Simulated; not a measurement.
# CH4BNOSi: vertical spin-state energies

Wanted for CH4BNOSi: vertical spin-state energies. SMILES: N=C1OB1[SiH3].

Program: an electronic-structure code, driven from Python. Level of theory: r2SCAN0/6-31G*. These are calculated values, not measurements.

## Step 1: The system

Bond lengths: N1–C2 1.276 Å, C2–O3 1.433 Å, C2–B4 1.417 Å, O3–B4 1.389 Å, B4–Si5 2.002 Å, N1–H6 1.115 Å, Si5–H7 1.461 Å, Si5–H8 1.430 Å, Si5–H9 1.527 Å. Angles: N1–C2–O3 148.2°, N1–C2–B4 153.4°, O3–C2–B4 58.3°, C2–N1–H6 117.5°, C2–O3–B4 60.3°, C2–B4–O3 61.4°, C2–B4–Si5 150.2°, O3–B4–Si5 148.4°, B4–Si5–H7 109.0°, B4–Si5–H8 109.6°, B4–Si5–H9 108.3°, H7–Si5–H8 111.5°, H7–Si5–H9 107.7°, H8–Si5–H9 110.7°.

No structure file is read: the coordinates are typed or built in the script.

## Step 2: The code

The input, ch4bnosi.py:

```python
"""Gap between spin states of CH4BNOSi at one geometry."""

import dft as az

geometry_ang = [
    ("N", (2.1065, 1.4862, -0.6892)),
    ("C", (1.5037, 0.3654, -0.6012)),
    ("O", (1.5448, -1.056, -0.7759)),
    ("B", (0.4145, -0.4618, -0.2305)),
    ("Si", (-1.4337, -0.6737, 0.5086)),
    ("H", (1.5324, 2.4022, -0.4165)),
    ("H", (-2.2004, 0.5375, 0.2284)),
    ("H", (-2.0506, -1.8291, -0.0664)),
    ("H", (-1.3287, -0.817, 2.0256)),
]
molecule = az.Crystal.molecule()
for symbol, xyz in geometry_ang:
    molecule = molecule.atom(symbol, xyz)

job = molecule.calculation()
job = job.basis(gaussian="6-31G*")
job = job.functional("r2scan0")
found = {}
for unpaired in [0, 2, 4]:
    r = job.spin("collinear", total=unpaired).run(threads=1).report
    s = unpaired / 2
    found[unpaired] = r["free_energy_ev"]
    print(f"2S+1 = {unpaired + 1}: E = {found[unpaired]:.5f} eV, <S^2> = {abs(r['mean_field']['state']['spin_squared']):.3f} (pure state {s * (s + 1):.2f})")
lowest = min(found, key=found.get)
for unpaired, e in found.items():
    print(f"multiplicity {unpaired + 1}: {23.060548 * (e - found[lowest]):.1f} kcal/mol above the lowest")
```

## Step 3: Launch

The run is started by

```console
$ python ch4bnosi.py
```

Standard output:

```text
2S+1 = 1: E = -13185.53042 eV, <S^2> = 0.000 (pure state 0.00)
2S+1 = 3: E = -13182.96676 eV, <S^2> = 2.017 (pure state 2.00)
2S+1 = 5: E = -13177.02491 eV, <S^2> = 6.024 (pure state 6.00)
multiplicity 1: 0.0 kcal/mol above the lowest
multiplicity 3: 59.1 kcal/mol above the lowest
multiplicity 5: 196.1 kcal/mol above the lowest
```

Wall time 41 s (1 thread of Arm Neoverse V1, shared host); peak memory 0.32 GiB.

## Step 4: The runs side by side

The 3 runs, in the order started:

| run | 2S+1 | energy from run 1 (eV) | <S²> | SCF cycles | CPU time (s) |
| --- | --- | --- | --- | --- | --- |
| 1 | 1 | 0.0000 | 0.00 | 16 | 9 |
| 2 | 3 | 2.5637 | 2.02 | 33 | 13 |
| 3 | 5 | 8.5055 | 6.02 | 48 | 18 |

## Step 5: Outcome

```
        quantity             value
   runs compared                 3
          lowest  run 1 (2S+1 = 1)
next above it by          2.564 eV
```

In words: In order: multiplicity 1 (+0.00 eV), multiplicity 3 (+2.56 eV) and multiplicity 5 (+8.51 eV), all at the one geometry. The geometry is a force-field or estimated start, not a minimum of this method, and the basis set is short of its limit. All parts are taken at fixed geometry, without zero-point energy.
